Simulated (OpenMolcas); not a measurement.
**WCl4O− ([WOCl4]-), step by step**

Wanted: a series of 8 runs (ROHF/ANO-R0, CASSCF(1,5)/ANO-R1, CASPT2(1,5)/ANO-R1, PC-NEVPT2(1,5)/ANO-R1, MC-PDFT[trevPBE](1,5)/ANO-R1, SC-NEVPT2(1,5)/ANO-R1) of WCl4O− ([WOCl4]-). 

The calculation is run with OpenMolcas 26.06.

1 further run of the same task is left out (it didn't finish).

**1. The structure to begin with**

The species is WCl4O− (6 atoms), meant as a doublet with charge -1. SMILES: `[O]=[W-]([Cl])([Cl])([Cl])[Cl]`. The shape comes from GFN2-xTB, which is rough for such elements, and wasn't checked as a minimum.

Bond lengths: W1–O2 1.683 Å, W1–Cl3 2.339 Å, W1–Cl4 2.342 Å, W1–Cl5 2.339 Å, W1–Cl6 2.340 Å. Angles: O2–W1–Cl3 109.0°, O2–W1–Cl4 108.8°, O2–W1–Cl5 109.0°, O2–W1–Cl6 108.8°, Cl3–W1–Cl4 84.0°, Cl3–W1–Cl5 141.9°, Cl3–W1–Cl6 84.0°, Cl4–W1–Cl5 84.0°, Cl4–W1–Cl6 142.4°, Cl5–W1–Cl6 84.0°.

**2. The energy at ROHF/ANO-R0 (sfX2C) (run 1)**

The input, step1.input:

```
* Cl4OW Hartree-Fock
&GATEWAY
Coord
6
bohr
W      0.00037795    -0.00177634     0.42601986
O      0.00270231    -0.01141395     3.60565414
Cl     4.17774982     0.02494438    -1.01856238
Cl    -0.02246884     4.19148813    -0.98740080
Cl    -4.17997970    -0.01957756    -1.01183496
Cl     0.02163736    -4.18366467    -1.01389476
Basis=ANO-R0
Group=NoSym
&SEWARD
&SCF
UHF
Charge=-1
Spin=2
PrOrbitals=1 2
&RASSCF
FileOrb=$Project.UnaOrb
Spin=2
Nactel=1 0 0
Inactive=75
Ras2=1
OutOrbitals=Canonical
OrbListing=Few
```

Started as:

```bash
$ export MOLCAS_MEM=1860
$ pymolcas step1.input > step1.log
```

The program printed:

```text
--- Start Module: gateway ---
[...]
--- Stop Module: gateway /rc=_RC_ALL_IS_WELL_ ---
[...]
      Basis functions           81
[...]
--- Start Module: scf ---
[...]
       Convergence after  28 Iterations
[...]
::    Total SCF energy                             -18056.9263136811
[...]
      Total spin, S                                     0.6728694025
[...]
--- Stop Module: scf /rc=_RC_ALL_IS_WELL_ ---
[...]
--- Start Module: rasscf ---
[...]
      Number of active orbitals                  1
[...]
      Spin quantum number                      0.5
[...]
      Active orbitals                            1
[...]
      Number of CSFs                             1
[...]
      Number of root(s) required                 1
[...]
      Convergence after 16 iterations
[...]
      printout of CI-coefficients larger than  0.05 for root  1
      energy=  -18056.919267
      conf/sym  1     Coeff  Weight
             1  u   1.00000 1.00000
      Natural orbitals and occupation numbers for root  1
      sym 1:   1.000000
      ************************************************************************************************************************
      *                                                    Final results                                                     *
[...]
::    RASSCF root number  1 Total energy: -18056.91926663
[...]
      Total electronic charge=  151.000000
      Total            charge=   -1.000000
[...]
      Dipole Moment (debye):
      Origin of the operator (angstrom)=    0.0000   -0.0001   -0.0077
                   X=  3.5257E-03               Y= -1.5696E-02               Z=  3.0596E+00           Total=  3.0597E+00
      Center of Charge (angstrom)
[...]
--- Stop Module: rasscf /rc=_RC_ALL_IS_WELL_ ---
[...]
```

Wall time 38 s (1 thread of Arm Neoverse V1, shared host); peak memory 0.5 GiB.

**3. The excited states at CASSCF(1,5)/ANO-R1 (sfX2C, RICD fitting, 5 states averaged) (run 2)**

The input, step2.inp:

```
* Cl4OW CASSCF

&GATEWAY
 Coord
 6
 bohr
 W      0.00037795    -0.00177634     0.42601986
 O      0.00270231    -0.01141395     3.60565414
 Cl     4.17774982     0.02494438    -1.01856238
 Cl    -0.02246884     4.19148813    -0.98740080
 Cl    -4.17997970    -0.01957756    -1.01183496
 Cl     0.02163736    -4.18366467    -1.01389476
 Basis
 ANO-R0
 Group
 NoSym

&SEWARD

&RASSCF
 FileOrb
 $CurrDir/step1.RasOrb
 Spin
 2
 Nactel
 1 0 0
 Inactive
 75
 Ras2
 5
 CIRoot
 5 5 1
 OrbListing
 Nothing
>>> COPY $Project.RunFile RUNFIL1
>>> COPY $Project.RasOrb INPORB

&GATEWAY
 Coord
 6
 bohr
 W      0.00037795    -0.00177634     0.42601986
 O      0.00270231    -0.01141395     3.60565414
 Cl     4.17774982     0.02494438    -1.01856238
 Cl    -0.02246884     4.19148813    -0.98740080
 Cl    -4.17997970    -0.01957756    -1.01183496
 Cl     0.02163736    -4.18366467    -1.01389476
 Basis
 ANO-R1
 Group
 NoSym
 RICD

&SEWARD
>>> COPY $Project.RunFile RUNFIL2

&EXPBAS

&RASSCF
 FileOrb
 $Project.ExpOrb
 Spin
 2
 Nactel
 1 0 0
 Inactive
 75
 Ras2
 5
 CIRoot
 5 5 1
 OrbListing
 Few
```

Started as:

```bash
$ export MOLCAS_MEM=1860
$ pymolcas step2.inp > step2.log
```

The program printed:

```text
--- Start Module: gateway ---
[...]
--- Stop Module: gateway /rc=_RC_ALL_IS_WELL_ ---
[...]
      Basis functions           81
[...]
      Number of active orbitals                  5
[...]
      Spin quantum number                      0.5
[...]
      Active orbitals                            5
[...]
      Number of CSFs                             5
[...]
      Number of root(s) required                 5
[...]
      Convergence after 16 iterations
[...]
      printout of CI-coefficients larger than  0.05 for root  1
      energy=  -18056.910513
      conf/sym  11111     Coeff  Weight
             1  u0000   0.99981 0.99962
[...]
      Natural orbitals and occupation numbers for root  1
      sym 1:   1.000000  -0.000000  -0.000000   0.000000   0.000000
      Natural orbitals and occupation numbers for root  2
      sym 1:  -0.000000   1.000000   0.000000   0.000000   0.000000
      Natural orbitals and occupation numbers for root  3
      sym 1:  -0.000000   0.000000   1.000000   0.000000   0.000000
[...]
::    RASSCF root number  1 Total energy: -18056.91051341
::    RASSCF root number  2 Total energy: -18056.80956402
[...]
      Basis functions          142
[...]
--- Start Module: expbas ---
[...]
--- Stop Module: expbas /rc=_RC_ALL_IS_WELL_ ---
--- Start Module: rasscf ---
[...]
      Convergence after 13 iterations
[...]
      Natural orbitals and occupation numbers for root  2
      sym 1:  -0.000000   1.000000   0.000000   0.000000   0.000000
      Natural orbitals and occupation numbers for root  3
      sym 1:   0.000000  -0.000000   1.000000   0.000000   0.000000
      Natural orbitals and occupation numbers for root  4
      sym 1:   0.000000   0.000000   0.000000   1.000000   0.000000
      Natural orbitals and occupation numbers for root  5
      sym 1:  -0.000000  -0.000000   0.000000   0.000000   1.000000
      ************************************************************************************************************************
      *                                                    Final results                                                     *
[...]
::    RASSCF root number  2 Total energy: -18057.37404136
::    RASSCF root number  3 Total energy: -18057.37357014
::    RASSCF root number  4 Total energy: -18057.34094737
::    RASSCF root number  5 Total energy: -18057.32897745
[...]
      Total electronic charge=  151.000000
      Total            charge=   -1.000000
[...]
      Dipole Moment (debye):
      Origin of the operator (angstrom)=    0.0000   -0.0001   -0.0077
                   X=  1.9551E-03               Y= -9.5374E-03               Z=  4.6376E-01           Total=  4.6387E-01
      Center of Charge (angstrom)
[...]
```

It took 99 s on 1 thread of Arm Neoverse V1, shared host; peak memory 0.53 GiB.

The roots found:

```
excited state  energy (eV)
            1        2.482
            2        2.494
            3        3.382
            4        3.708
```

Runs 3 to 6 aren't shown in full; the table further down has their settings and results.

**4. The energy at CASPT2(1,5)/ANO-R1 (sfX2C, RICD fitting, ipea shift 0.25 Eh, pt2 variant SS) (run 7)**

The input, step7.inp:

```
&gateway
 coord
 6
 bohr
 W      0.00037795    -0.00177634     0.42601986
 O      0.00270231    -0.01141395     3.60565414
 Cl     4.17774982     0.02494438    -1.01856238
 Cl    -0.02246884     4.19148813    -0.98740080
 Cl    -4.17997970    -0.01957756    -1.01183496
 Cl     0.02163736    -4.18366467    -1.01389476
 basis=ANO-R1
 group=NoSym
 ricd

&seward

&rasscf
 fileorb=$CurrDir/step2.RasOrb
 spin=2
 nactel=1 0 0
 inactive=75
 ras2=5
 orblisting=Few

&caspt2
 imaginary=0.2
```

Started as:

```bash
$ export MOLCAS_MEM=1860
$ pymolcas step7.inp > step7.log
```

The program printed:

```text
--- Start Module: gateway ---
[...]
--- Stop Module: gateway /rc=_RC_ALL_IS_WELL_ ---
[...]
      Basis functions          142
[...]
--- Start Module: rasscf ---
[...]
      Number of active orbitals                  5
[...]
      Spin quantum number                      0.5
[...]
      Active orbitals                            5
[...]
      Number of CSFs                             5
[...]
      Number of root(s) required                 1
[...]
 ###    WARNING: Problems in orbital optimization.                           ###
 ###############################################################################
  Warning: In symmetry  1, orbital p=  77 has diagonal density matrix element D(p,p) close to zero. D(p,p)=  3.422659E-07
[...]
 ###    WARNING: Problems in orbital optimization.                           ###
 ###############################################################################
  Warning: In symmetry  1, orbital p=  77 has diagonal density matrix element D(p,p) close to zero. D(p,p)=  3.334265E-07
[...]
 ###    WARNING: Problems in orbital optimization.                           ###
 ###############################################################################
  Warning: In symmetry  1, orbital p=  77 has diagonal density matrix element D(p,p) close to zero. D(p,p)=  4.899149E-07
[...]
      Convergence after 14 iterations
[...]
      printout of CI-coefficients larger than  0.05 for root  1
      energy=  -18057.469717
      conf/sym  11111     Coeff  Weight
             1  u0000   1.00000 1.00000
      Natural orbitals and occupation numbers for root  1
      sym 1:   1.000000   0.000000   0.000000   0.000000   0.000000
      ************************************************************************************************************************
      *                                                    Final results                                                     *
[...]
::    RASSCF root number  1 Total energy: -18057.46971686
[...]
      Total electronic charge=  151.000000
      Total            charge=   -1.000000
[...]
      Dipole Moment (debye):
      Origin of the operator (angstrom)=    0.0000   -0.0001   -0.0077
                   X=  1.9570E-03               Y= -8.5623E-03               Z=  3.1140E-01           Total=  3.1152E-01
      Center of Charge (angstrom)
[...]
--- Stop Module: rasscf /rc=_RC_ALL_IS_WELL_ ---
[...]
--- Start Module: caspt2 ---
[...]
      E2 (Variational):          -1.0050712607
      Total energy:          -18058.4747881186
[...]
      Reference weight:           0.70923
[...]
::    CASPT2 Root  1     Total energy: -18058.47478812
[...]
--- Stop Module: caspt2 /rc=_RC_ALL_IS_WELL_ ---
[...]
```

Wall time 76 s (1 thread of Arm Neoverse V1, shared host); peak memory 0.52 GiB.

**5. A single-point energy at SC-NEVPT2(1,5)/ANO-R1 (sfX2C, RICD fitting, pt2 variant SC-NEVPT2) (run 8)**

The input, step8.inp:

```
&GATEWAY
COORD
6
bohr
W      0.00037795    -0.00177634     0.42601986
O      0.00270231    -0.01141395     3.60565414
Cl     4.17774982     0.02494438    -1.01856238
Cl    -0.02246884     4.19148813    -0.98740080
Cl    -4.17997970    -0.01957756    -1.01183496
Cl     0.02163736    -4.18366467    -1.01389476
BASIS = ANO-R1
GROUP = NoSym
RICD
&SEWARD
&RASSCF
FILEORB = $CurrDir/step2.RasOrb
SPIN = 2
NACTEL = 1 0 0
INACTIVE = 75
RAS2 = 5
ORBLISTING = Few
&CASPT2
SC-NEVPT2
```

Started as:

```bash
$ export MOLCAS_MEM=1860
$ pymolcas step8.inp > step8.log
```

The program printed:

```text
--- Start Module: gateway ---
[...]
--- Stop Module: gateway /rc=_RC_ALL_IS_WELL_ ---
[...]
      Basis functions          142
[...]
--- Start Module: rasscf ---
[...]
      Number of active orbitals                  5
[...]
      Spin quantum number                      0.5
[...]
      Active orbitals                            5
[...]
      Number of CSFs                             5
[...]
      Number of root(s) required                 1
[...]
 ###    WARNING: Problems in orbital optimization.                           ###
 ###############################################################################
  Warning: In symmetry  1, orbital p=  77 has diagonal density matrix element D(p,p) close to zero. D(p,p)=  3.422659E-07
[...]
 ###    WARNING: Problems in orbital optimization.                           ###
 ###############################################################################
  Warning: In symmetry  1, orbital p=  77 has diagonal density matrix element D(p,p) close to zero. D(p,p)=  3.334265E-07
[...]
      Convergence after 14 iterations
[...]
      printout of CI-coefficients larger than  0.05 for root  1
      energy=  -18057.469717
      conf/sym  11111     Coeff  Weight
             1  u0000   1.00000 1.00000
      Natural orbitals and occupation numbers for root  1
      sym 1:   1.000000   0.000000   0.000000   0.000000   0.000000
      ************************************************************************************************************************
      *                                                    Final results                                                     *
[...]
::    RASSCF root number  1 Total energy: -18057.46971686
[...]
      Total electronic charge=  151.000000
      Total            charge=   -1.000000
[...]
      Dipole Moment (debye):
      Origin of the operator (angstrom)=    0.0000   -0.0001   -0.0077
                   X=  1.9570E-03               Y= -8.5623E-03               Z=  3.1140E-01           Total=  3.1152E-01
      Center of Charge (angstrom)
[...]
--- Stop Module: rasscf /rc=_RC_ALL_IS_WELL_ ---
[...]
--- Start Module: caspt2 ---
[...]
      E2 (Variational):          -0.9705828879
[...]
      E2 (Variational):          -0.9693991367
      Total energy:          -18058.4391159946
[...]
      Reference weight:           0.72713
[...]
::    SC-NEVPT2 Root  1     Total energy: -18058.43911599
[...]
--- Stop Module: caspt2 /rc=_RC_ALL_IS_WELL_ ---
[...]
```

It took 73 s on 1 thread of Arm Neoverse V1, shared host; peak memory 0.52 GiB.

**6. All runs side by side**

```
run                                                                                                              level  integral approximation       task    energy (Eh)  wall time
  1                                                                                                ROHF/ANO-R0 (sfX2C)                    none     energy  -18056.919267       38 s
  2                                                        CASSCF(1,5)/ANO-R1 (sfX2C, RICD fitting, 5 states averaged)                    RICD    excited  -18057.465238       99 s
  3                                      CASSCF(1,5)/ANO-R1 (sfX2C, RICD fitting, multiplet size 2, 5 states averaged)                    RICD  magnetism  -18057.465241       54 s
  4  CASPT2(1,5)/ANO-R1 (sfX2C, RICD fitting, ipea shift 0.25 Eh, multiplet size 2, pt2 variant SS, 5 states averaged)                    RICD  magnetism  -18058.481037       93 s
  5                           PC-NEVPT2(1,5)/ANO-R1 (sfX2C, RICD fitting, pt2 variant QD-PC-NEVPT2, 5 states averaged)                    RICD    excited  -18058.464105       86 s
  6                                              MC-PDFT[trevPBE](1,5)/ANO-R1 (sfX2C, RICD fitting, 5 states averaged)                    RICD    excited  -18066.085439       69 s
  7                                       CASPT2(1,5)/ANO-R1 (sfX2C, RICD fitting, ipea shift 0.25 Eh, pt2 variant SS)                    RICD     energy  -18058.474788       76 s
  8                                                 SC-NEVPT2(1,5)/ANO-R1 (sfX2C, RICD fitting, pt2 variant SC-NEVPT2)                    RICD     energy  -18058.439116       73 s
```

**7. Outcome**

| quantity | value |
| --- | --- |
| run 8, SC-NEVPT2(1,5)/ANO-R1: total energy | -18058.43912 Eh |

In run 1 the basis is minimal, so the values are rough. All runs together took 9.8 min, the longest 99 s.
